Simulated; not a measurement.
# Cd4SeS3: a closer look at a trial structure, part 2 of 3

Aim: for this structure of Cd4SeS3, locate the band edges and the effective masses and see how the gap depends on the level of theory.

DFT PBE, scalar-relativistic, plane waves, PAW.

## (4) Level of theory: r2SCAN

Contents of input.yaml:

```yaml
crystal:
  lattice:
    - [4.2414692135, 0.0, 0.0]
    - [-2.1207346068, 3.6732200883, 0.0]
    - [0.0, 0.0, 13.8270021]
  atoms:
    - { symbol: Cd, position: [0.3333333333, 0.6666666667, 0.004775] }
    - { symbol: Cd, position: [0.3333333333, 0.6666666667, 0.494274] }
    - { symbol: Cd, position: [0.6666666667, 0.3333333333, 0.249536] }
    - { symbol: Cd, position: [0.6666666667, 0.3333333333, 0.760434] }
    - { symbol: Se, position: [0.3333333333, 0.6666666667, 0.688505] }
    - { symbol: S, position: [0.3333333333, 0.6666666667, 0.190831] }
    - { symbol: S, position: [0.6666666667, 0.3333333333, 0.435619] }
    - { symbol: S, position: [0.6666666667, 0.3333333333, 0.946027] }
basis:
  ecutwfc: 500
kpoints:
  mp_grid: { grid: [6, 6, 2] }
  band_path:
    path:
      - [[0.0, 0.0, 0.0], [0.5, 0.0, 0.0], [0.33333333, 0.33333333, 0.0], [0.0, 0.0, 0.0], [0.0, 0.0, 0.5], [0.5, 0.0, 0.5], [0.33333333, 0.33333333, 0.5], [0.0, 0.0, 0.5]]
      - [[0.5, 0.0, 0.5], [0.5, 0.0, 0.0]]
      - [[0.33333333, 0.33333333, 0.5], [0.33333333, 0.33333333, 0.0]]
    npoints: 14
hamiltonian:
  xc: r2scan
scf:
  occupations: { method: gaussian, width: 0.02 }
  n_extra_bands: 20
output:
  forces: true
  stress: true
  eigenvalues: true
  populations: true
  dos: { projected: true, de: 0.02, nscf_kmesh: { grid: [9, 9, 3] } }
  bader: true
  write_density: true
  write_potential: true
  elf: true
  volumetric_format: npy
```

Run with:

```sh
$ dft run input.yaml --threads 4 --pin off --max-ram 8192MiB --backend cpu --events-out ev --progress --plain --runs-dir out
```

Log:

```text
Warning: RAYON_NUM_THREADS=4 ignored (pool sized by the plan → 4); use --threads N
scf.n_extra_bands = 20 over 57 filled bands (N_el = 114.0): the run solves 77 bands
Engine: dft, x86_64-unknown-linux-gnu
Pseudopotentials: kind: paw
Pseudopotential: Cd, paw, valence charge 20, recommended cutoff 500 eV (meta_gga), Cd.paw
Pseudopotential: Se, paw, valence charge 16, recommended cutoff 500 eV (meta_gga), Se.paw
Pseudopotential: S, paw, valence charge 6, recommended cutoff 500 eV (meta_gga), S.paw
Functional definition: r2SCAN
  parameter k0 = 0.174
  parameter k1 = 0.065
  parameter a1 = 4.9479
  exchange = r2scan_x(k0 = k0, k1 = k1, a1 = a1)
  correlation = r2scan_c
Crystal: 8 atoms, lattice volume = 215.423 Å³
Basis set: ecut = 500 eV, 5553 PW (Γ), exchange–correlation on 128×128×432 points (64 copies of the dense FFT grid, shifted against one another)
Bands: 77, of which v1, the nominal top of the filled ones, is band 57 counted from 1 (56 counted from 0)
Symmetry: 6 space group operations
Space group: P3m1 (ITA 156), of the structure as read, at distance tolerance 6.0e-5 Å
k-points: 14 of 72 (time reversal used)
Non-local potential: Cd, projectors of the file, l = 0: 3, l = 1: 2, l = 2: 2, l = 3: 1
Non-local potential: Se, projectors of the file, l = 0: 2, l = 1: 2, l = 2: 3, l = 3: 1
Non-local potential: S, projectors of the file, l = 0: 2, l = 1: 2, l = 2: 2
PAW form: soft (Blöchl's): semilocal exchange-correlation on the pseudo side does not see the compensation charge
PAW frozen core: Cd, regenerated for the run's functional (the file was generated under x = pbe(κ = 0.804, μ = 0.2195149727645171), c = pbe(β = 0.06672455060314922))
PAW frozen core: Se, regenerated for the run's functional (the file was generated under x = pbe(κ = 0.804, μ = 0.2195149727645171), c = pbe(β = 0.06672455060314922))
PAW frozen core: S, regenerated for the run's functional (the file was generated under x = pbe(κ = 0.804, μ = 0.2195149727645171), c = pbe(β = 0.06672455060314922))
PAW one-centre angular grid: Cd, 590 points (default); XC on 160 Gauss nodes
PAW one-centre angular grid: Se, 590 points (default); XC on 160 Gauss nodes
PAW one-centre angular grid: S, 302 points (default); XC on 160 Gauss nodes
Initial density: superposition of atomic densities (neutral atoms: chi_scale 0, normalization atom), corrected by the library's trained network
Initial wavefunctions: pseudopotential atomic-orbital guess
Functional: x = r2scan, c = r2scan; τ floored in thin density (d = 2e-4 eV/Å³)
SCF iter   1: F=—  HF=-41274.572386 eV  |F-HF|=—  |Δ(HF+E_count)|=         —  Δρ=5.74e-3  dr2=4.10e-2  dr2_τ=6.17e-2  ethr=1.77e-3  ⟨swp⟩=6.3  Hψ=4231  notcnv=0  defer=53
preconditioner: auto → Resta (q_TF=auto, 2.454 Å⁻¹)  ε∞=3.5  [insulator: Δε(μ)=1.232 eV  Ē_g=13.614 eV  σ=0.020 eV  W_gap=1.00  n_scr=52 (ndim 8)  ℏωp=21.5 eV  f_vac=0.162  D(μ)=0.00/eV (n_scr^D=0)  ε∞_Penn≈3.5]
SCF iter   2: F=—  HF=-41274.606803 eV  |F-HF|=—  |Δ(HF+E_count)|=   3.44e-2  Δρ=3.19e-3  dr2=1.02e-2  dr2_τ=1.91e-3  ethr=3.60e-5  ⟨swp⟩=3.0  Hψ=1986  notcnv=0  defer=197
SCF iter   3: F=—  HF=-41274.610915 eV  |F-HF|=—  |Δ(HF+E_count)|=   4.11e-3  Δρ=8.24e-4  dr2=1.12e-3  dr2_τ=7.64e-5  ethr=8.92e-6  ⟨swp⟩=2.6  Hψ=1491  notcnv=0  defer=197
SCF iter   4: F=—  HF=-41274.611293 eV  |F-HF|=—  |Δ(HF+E_count)|=   3.78e-4  Δρ=1.64e-4  dr2=5.46e-5  dr2_τ=5.63e-6  ethr=9.85e-7  ⟨swp⟩=2.0  Hψ=1460  notcnv=0  defer=197
SCF iter   5: F=—  HF=-41274.611562 eV  |F-HF|=—  |Δ(HF+E_count)|=   2.69e-4  Δρ=6.88e-5  dr2=1.24e-5  dr2_τ=3.34e-7  ethr=4.79e-8  ⟨swp⟩=2.0  Hψ=1455  notcnv=0  defer=197
SCF iter   6: F=—  HF=-41274.611571 eV  |F-HF|=—  |Δ(HF+E_count)|=   8.95e-6  Δρ=2.36e-5  dr2=1.03e-6  dr2_τ=5.63e-8  ethr=1.09e-8  ⟨swp⟩=2.0  Hψ=1454  notcnv=0  defer=197
SCF iter   7: F=-41274.611571 eV  HF=-41274.611571 eV  |F-HF|=4.90e-8  |Δ(HF+E_count)|=   2.90e-7  Δρ=5.30e-6  dr2=7.83e-8  dr2_τ=3.68e-9  ethr=8.77e-11  ⟨swp⟩=13.9  Hψ=8086  notcnv=0
SCF 1 converged in 7 iterations: F = -41274.611571 eV  dr2 = 7.83e-8
NSCF: frozen V_eff on 129 k-points
NSCF: frozen V_eff on 31 k-points
SCF converged after 7 iterations
Free energy (F): -41274.611571 eV
Harris-Foulkes:  -41274.611571 eV  (|F-HF|=4.90e-8)
Internal energy: -41274.611571 eV  (E = F + TS)
E sigma→0 (E₀):  -41274.611571 eV
Fermi energy:    6.918485 eV
--- Per-component energies (eV) ---
  E_band       = -2594.152471
  E_kinetic    = 2456.759039
  E_local      = -19359.868755  (includes V_loc(G=0)·N_el)
  E_nonlocal   = -371.012201
  E_hartree    = 9008.980719
  E_xc         = -1044.835952
  E_vxc        = -1369.915668  (∫ρ·V_xc dr)
  E_paw        = -20179.610419  (= ΣΔE_a)
  E_vpaw       = -2055.729310  (= ΣTr[D̂ρ^β])
  E_aug_tail   = -0.000187  (compensation charges beyond the density's cutoff)
  E_vtau       = 87.643793  (kinetic-family band-sum trace: ∫τ·v_τ [+ j·A + Jᵃ·Aᵃ] dr)
  E_ewald      = -11780.670662
  E_core_change = -4.353153  (= ΣΔE_core)
  E_smearing   = -0.000000  (= −TS)
  E_closure    = 0.000000  (closes the sum)
  Σ components = -41274.611571   (vs F -41274.611571, Δ=0.00e0)
--- Forces (eV/Å), atoms counted from 1 ---
  atom   1  Cd     0.00000000     0.00000000    -0.00195524
  atom   2  Cd     0.00000000     0.00000000     0.00661700
  atom   3  Cd     0.00000000    -0.00000000    -0.00260830
  atom   4  Cd     0.00000000     0.00000000    -0.02389960
  atom   5  Se     0.00000000     0.00000000     0.01144070
  atom   6  S      0.00000000    -0.00000000     0.00334036
  atom   7  S      0.00000000     0.00000000     0.00061490
  atom   8  S     -0.00000000     0.00000000     0.00633213
  max |Σ_I F_I| component: 1.18e-4 eV/Å
--- Stress (GPa, compression-positive) ---
       -1.408796      -0.000000      -0.000000
       -0.000000      -1.408796       0.000000
       -0.000000       0.000000      -1.467764
  P = ⅓ Tr σ = -1.4285 GPa (-14.285 kbar)
--- Band table (eV; the first three rows and the last of 14) ---
  k-point 0: bands = ["-98.0200", "-97.9993", "-97.9905", "-97.9091", "-58.1835", "-58.1829", "-58.1829", "-58.1706", "-58.1571", "-58.1571", "-58.1538", "-58.1535", "-58.1535", "-58.0743", "-58.0743", "-58.0616", "-40.8332", "-40.8273", "-40.8273", "-40.8147", "-40.8147", "-6.5028", "-6.3204", "-6.2869", "-6.1155", "-1.7912", "-1.7912", "-1.7748", "-1.7605", "-1.7605", "-1.7280", "-1.7280", "-1.6259", "-1.6259", "-1.5738", "-1.5187", "-1.4215", "-1.4215", "-1.3864", "-1.3864", "-1.3553", "-1.3553", "-1.2948", "-1.2948", "-1.0323", "1.9706", "3.6624", "3.7555", "5.3142", "5.3142", "5.5904", "5.5904", "5.7920", "5.7920", "6.0435", "6.3188", "6.3188", "7.5179", "9.0581", "9.1046", "9.4009", "12.4393", "12.7035", "12.9289", "12.9289", "13.2352", "13.2352", "13.2871", "13.3486", "13.3486", "14.0639", "14.0639", "14.0684", "16.2779", "16.2779", "16.6326", "17.2755"]
  k-point 1: bands = ["-98.0200", "-97.9992", "-97.9905", "-97.9091", "-58.1835", "-58.1829", "-58.1829", "-58.1706", "-58.1571", "-58.1571", "-58.1538", "-58.1535", "-58.1535", "-58.0743", "-58.0743", "-58.0616", "-40.8332", "-40.8273", "-40.8273", "-40.8147", "-40.8147", "-6.4669", "-6.4184", "-6.1847", "-6.1554", "-1.7907", "-1.7907", "-1.7629", "-1.7629", "-1.7480", "-1.7255", "-1.7255", "-1.6984", "-1.6266", "-1.6266", "-1.4184", "-1.4184", "-1.3922", "-1.3922", "-1.3524", "-1.3524", "-1.2949", "-1.2949", "-1.2508", "-1.2257", "2.4652", "2.5479", "5.0417", "5.1468", "5.3438", "5.3438", "5.5144", "5.5144", "5.8507", "5.8507", "6.3064", "6.3064", "8.3623", "8.3867", "9.1133", "9.3978", "12.5942", "12.8966", "12.9577", "12.9577", "13.0512", "13.0512", "13.3885", "13.5478", "13.7096", "13.7096", "13.8281", "13.8281", "16.6912", "16.6912", "16.7028", "16.7160"]
  k-point 2: bands = ["-98.0200", "-97.9992", "-97.9905", "-97.9091", "-58.1835", "-58.1830", "-58.1829", "-58.1706", "-58.1571", "-58.1571", "-58.1538", "-58.1535", "-58.1535", "-58.0743", "-58.0743", "-58.0616", "-40.8332", "-40.8273", "-40.8273", "-40.8147", "-40.8146", "-6.4205", "-6.2607", "-6.2237", "-6.0776", "-1.7576", "-1.7551", "-1.7223", "-1.7198", "-1.7128", "-1.6841", "-1.6840", "-1.5986", "-1.5893", "-1.5348", "-1.5002", "-1.4297", "-1.4194", "-1.3845", "-1.3575", "-1.3527", "-1.3510", "-1.2963", "-1.2908", "-0.9795", "2.1438", "3.5275", "3.5661", "4.4441", "4.8948", "5.0285", "5.0334", "5.3040", "5.3527", "5.5726", "5.8694", "6.1041", "8.6281", "9.8334", "9.8461", "10.1894", "11.8946", "11.9799", "12.1771", "13.2107", "13.3006", "13.3833", "13.5271", "13.7265", "13.7675", "13.8289", "13.9699", "14.6219", "15.1594", "16.0264", "16.9651", "17.0238"]
  k-point 13: bands = ["-98.0200", "-97.9992", "-97.9905", "-97.9091", "-58.1835", "-58.1831", "-58.1831", "-58.1705", "-58.1573", "-58.1573", "-58.1537", "-58.1537", "-58.1537", "-58.0745", "-58.0745", "-58.0616", "-40.8331", "-40.8274", "-40.8273", "-40.8146", "-40.8146", "-6.0853", "-6.0550", "-6.0308", "-5.9634", "-1.6938", "-1.6511", "-1.6233", "-1.6005", "-1.5718", "-1.5537", "-1.5373", "-1.4963", "-1.4221", "-1.4191", "-1.4176", "-1.4098", "-1.3958", "-1.3749", "-1.3421", "-1.3160", "-0.9157", "-0.9078", "-0.9036", "-0.8936", "2.3450", "2.3731", "2.4252", "2.5895", "3.2752", "3.4559", "4.2408", "4.4518", "4.6382", "4.6624", "4.6985", "4.9078", "10.9908", "11.0254", "11.1258", "11.2424", "11.3304", "11.5247", "12.9784", "13.0058", "13.0589", "13.1115", "13.3476", "13.7427", "15.6066", "15.6823", "15.7704", "15.7970", "15.8401", "16.0524", "16.3327", "16.4521"]
--- Löwdin populations: 8 sites ---
  site symbol       q [e]
     0     Cd     18.7028
     1     Cd     18.7077
     2     Cd     18.7032
     3     Cd     18.7251
     4     Se     17.0998
     5      S      7.1193
     6      S      7.1140
     7      S      7.1157
  spilling = 0.006250 (of n_electrons = 114.000000)
--- Bader charges: 8 sites ---
  site symbol  charge [e]  shift [e]
     0     Cd      0.9508     0.0031
     1     Cd      0.9303     0.0030
     2     Cd      0.9510     0.0032
     3     Cd      0.8462     0.0030
     4     Se     -0.8317     0.0028
     5      S     -0.9519     0.0032
     6      S     -0.9455     0.0033
     7      S     -0.9490     0.0032
  estimated error of the sums over rays = 3.1e-4 e
```

It took 60 s on 4 threads of Intel Xeon Platinum 8375C at 2.90GHz (Ice Lake), shared host; peak memory 2 GiB.

By site:

| atom | Löwdin electrons | Bader charge (e) | Bader volume (Å³) |
| --- | --- | --- | --- |
| Cd1 | 18.70 | +0.95 | 21.4 |
| Cd2 | 18.71 | +0.93 | 21.7 |
| Cd3 | 18.70 | +0.95 | 21.4 |
| Cd4 | 18.73 | +0.85 | 21.9 |
| Se5 | 17.10 | -0.83 | 34.8 |
| S6 | 7.12 | -0.95 | 31.4 |
| S7 | 7.11 | -0.95 | 31.5 |
| S8 | 7.12 | -0.95 | 31.4 |

The Löwdin counts miss 0.71 of the 114 electrons, which the atomic orbitals do not span, so they are no charges.

bands.tsv at the labelled points (eV, zero at the valence-band top; the bands nearest the gap):

```tsv
point	band 54	band 55	band 56	band 57	band 58	band 59	band 60	band 61
Γ	-0.53	-0.28	0.00	0.00	1.20	2.74	2.79	3.08
M	-1.48	-1.36	-1.32	-0.79	3.48	3.51	3.71	3.91
K	-1.91	-1.72	-1.32	-1.17	4.39	4.40	4.67	5.01
Γ	-0.53	-0.28	0.00	0.00	1.20	2.74	2.79	3.08
A	-0.47	-0.47	-0.01	-0.01	2.04	2.07	2.79	3.08
L	-1.33	-1.21	-1.18	-0.84	3.32	3.36	3.87	3.99
H	-1.68	-1.66	-1.62	-1.41	4.67	4.71	4.81	4.92
A	-0.47	-0.47	-0.01	-0.01	2.04	2.07	2.79	3.08
L	-1.33	-1.21	-1.18	-0.84	3.32	3.36	3.87	3.99
M	-1.48	-1.36	-1.32	-0.79	3.48	3.51	3.71	3.91
H	-1.68	-1.66	-1.62	-1.41	4.67	4.71	4.81	4.92
K	-1.91	-1.72	-1.32	-1.17	4.39	4.40	4.67	5.01
```

Highest filled and lowest empty level along the path:

```
distance (1/Å)  highest filled (eV)  lowest empty (eV)
          0.00                 0.00               1.20
          0.24                -0.16               2.11
          0.49                -0.50               3.18
          0.73                -0.76               3.52
          0.93                -0.84               3.53
          1.07                -1.15               3.89
          1.21                -1.18               4.26
          1.35                -1.17               4.39
          1.63                -1.18               4.19
          1.91                -0.54               3.03
          2.20                -0.06               1.61
          2.37                 0.00               1.23
          2.43                 0.00               1.43
          2.50                -0.01               1.73
          2.56                -0.01               2.04
          2.81                -0.18               2.64
          3.05                -0.54               3.23
          3.30                -0.81               3.31
          3.49                -0.90               3.38
          3.63                -1.16               3.77
          3.77                -1.29               4.30
          3.91                -1.41               4.67
          4.20                -1.04               4.06
          4.48                -0.58               3.27
          4.76                -0.08               2.29
          4.92                -0.84               3.31
          4.98                -0.83               3.28
          5.05                -0.80               3.33
          5.11                -0.79               3.45
          5.16                -1.39               4.64
          5.23                -1.29               4.52
          5.29                -1.20               4.42
          5.35                -1.17               4.39
```

States per cell in windows of 1 eV, from dos.tsv and pdos.tsv (zero at the valence-band top):

```
from  to  total  Cd 5s  Cd 4d  Se 4p  S 3p
  -8  -7  34.94   0.14  33.56   0.21  0.56
  -7  -6   0.00   0.00   0.00   0.00  0.00
  -6  -5   0.00   0.00   0.00   0.00  0.00
  -5  -4   1.71   0.50   0.04   0.14  1.00
  -4  -3   4.89   1.28   0.19   0.81  2.39
  -3  -2   4.64   0.27   0.20   0.69  3.23
  -2  -1   9.31   0.11   0.45   1.86  6.52
  -1   0   3.44   0.01   0.19   1.45  1.69
   0   1   0.01   0.00   0.00   0.01  0.00
   1   2   0.06   0.04   0.00   0.00  0.01
   2   3   0.49   0.28   0.00   0.02  0.09
   3   4   3.65   1.77   0.01   0.17  0.58
   4   5   3.80   1.59   0.01   0.23  0.61
   5   6   5.81   0.62   0.01   0.13  0.37
   6   7   4.42   0.22   0.00   0.06  0.14
```

Below -8 eV lie 55 or so more states.

Density in a lattice plane of the grid's cell (edges 4.24 and 13.83 Å, at 0.667 of the third edge), which holds Cd and Se and S.

Ten even steps from ' ' (0.02 e/Å³) to '@' (25.40 e/Å³):
```
                
                
                
                
                
    ++@@        
    ....        
                
                
    ++%%..      
    ....        
                
                
                
                
                
                
                
    ....        
    ++%%..      
```
Columns run along the first of these edges and rows up along the second, over one cell in 8 and 20 even steps from the bottom left corner. Atoms in the plane (fractional): Cd at (0.33, 0.00), Cd at (0.33, 0.49), Se at (0.33, 0.69), S at (0.33, 0.19).

ELF in the same plane.

Values, 12 rows by 6 columns:
```
0.46 0.12 0.18 0.12 0.45 0.64
0.07 0.04 0.05 0.04 0.07 0.11
0.21 0.75 0.74 0.75 0.24 0.16
0.55 0.77 0.31 0.77 0.54 0.07
0.08 0.23 0.23 0.23 0.08 0.01
0.16 0.44 0.89 0.44 0.18 0.46
0.47 0.13 0.23 0.13 0.46 0.67
0.07 0.03 0.03 0.03 0.07 0.12
0.17 0.79 0.81 0.80 0.20 0.16
0.47 0.82 0.32 0.83 0.46 0.07
0.06 0.15 0.15 0.15 0.06 0.02
0.18 0.43 0.89 0.44 0.21 0.55
```
Columns run along the first of these edges and rows up along the second, over one cell in 6 and 12 even steps from the bottom left corner. Atoms in the plane (fractional): Cd at (0.33, 0.00), Cd at (0.33, 0.49), Se at (0.33, 0.69), S at (0.33, 0.19).

Both are smooth fields of the valence electrons: close to the nuclei they are not physical.

Outside the cores ELF peaks at 0.89 in the shell around S, 0.8 Å from S; 0.82 in the shell around Se, 0.9 Å from Se.

## (5) Seeking the band edges over the whole zone (r2SCAN)

Contents of input.yaml:

```yaml
crystal:
  lattice:
    - [4.2414692135, 0.0, 0.0]
    - [-2.1207346068, 3.6732200883, 0.0]
    - [0.0, 0.0, 13.8270021]
  atoms:
    - { symbol: Cd, position: [0.3333333333, 0.6666666667, 0.004775] }
    - { symbol: Cd, position: [0.3333333333, 0.6666666667, 0.494274] }
    - { symbol: Cd, position: [0.6666666667, 0.3333333333, 0.249536] }
    - { symbol: Cd, position: [0.6666666667, 0.3333333333, 0.760434] }
    - { symbol: Se, position: [0.3333333333, 0.6666666667, 0.688505] }
    - { symbol: S, position: [0.3333333333, 0.6666666667, 0.190831] }
    - { symbol: S, position: [0.6666666667, 0.3333333333, 0.435619] }
    - { symbol: S, position: [0.6666666667, 0.3333333333, 0.946027] }
basis:
  ecutwfc: 500
kpoints:
  mp_grid: { grid: [6, 6, 2] }
  band_path: { path: [VBM, CBM], npoints: 2 }
hamiltonian:
  xc: r2scan
scf:
  occupations: { method: gaussian, width: 0.02 }
output:
  forces: false
  stress: false
  eigenvalues: true
checkpoint:
  read: start.run
  write: ck
  compress: false
  write_wavefunctions: false
  write_every: 100000
```

Run with:

```sh
$ dft run input.yaml --threads 4 --pin off --max-ram 8192MiB --backend cpu --events-out ev --progress --plain --runs-dir out
```

Log, shortened:

```text
Warning: RAYON_NUM_THREADS=4 ignored (pool sized by the plan → 4); use --threads N
[...]
[... 5 set-up lines as earlier in the session ...]
[...]
Crystal: 8 atoms, lattice volume = 215.423 Å³
[...]
NSCF: frozen V_eff on 34 k-points
NSCF: frozen V_eff on 34 k-points
NSCF: frozen V_eff on 18 k-points
NSCF: frozen V_eff on 4 k-points
NSCF: frozen V_eff on 4 k-points
NSCF: frozen V_eff on 4 k-points
NSCF: frozen V_eff on 4 k-points
NSCF: frozen V_eff on 4 k-points
NSCF: frozen V_eff on 3 k-points
SCF converged after 2 iterations
Free energy (F): -41274.611571 eV
[...]
E sigma→0 (E₀):  -41274.611571 eV
Fermi energy:    6.918477 eV
[...]
--- Band table (eV; the first three rows and the last of 14) ---
[...]
```

Wall time 22 s (4 threads of Intel Xeon Platinum 8375C at 2.90GHz (Ice Lake), shared host); peak memory 1.2 GiB.

(Part 2 of 3 ends here.)
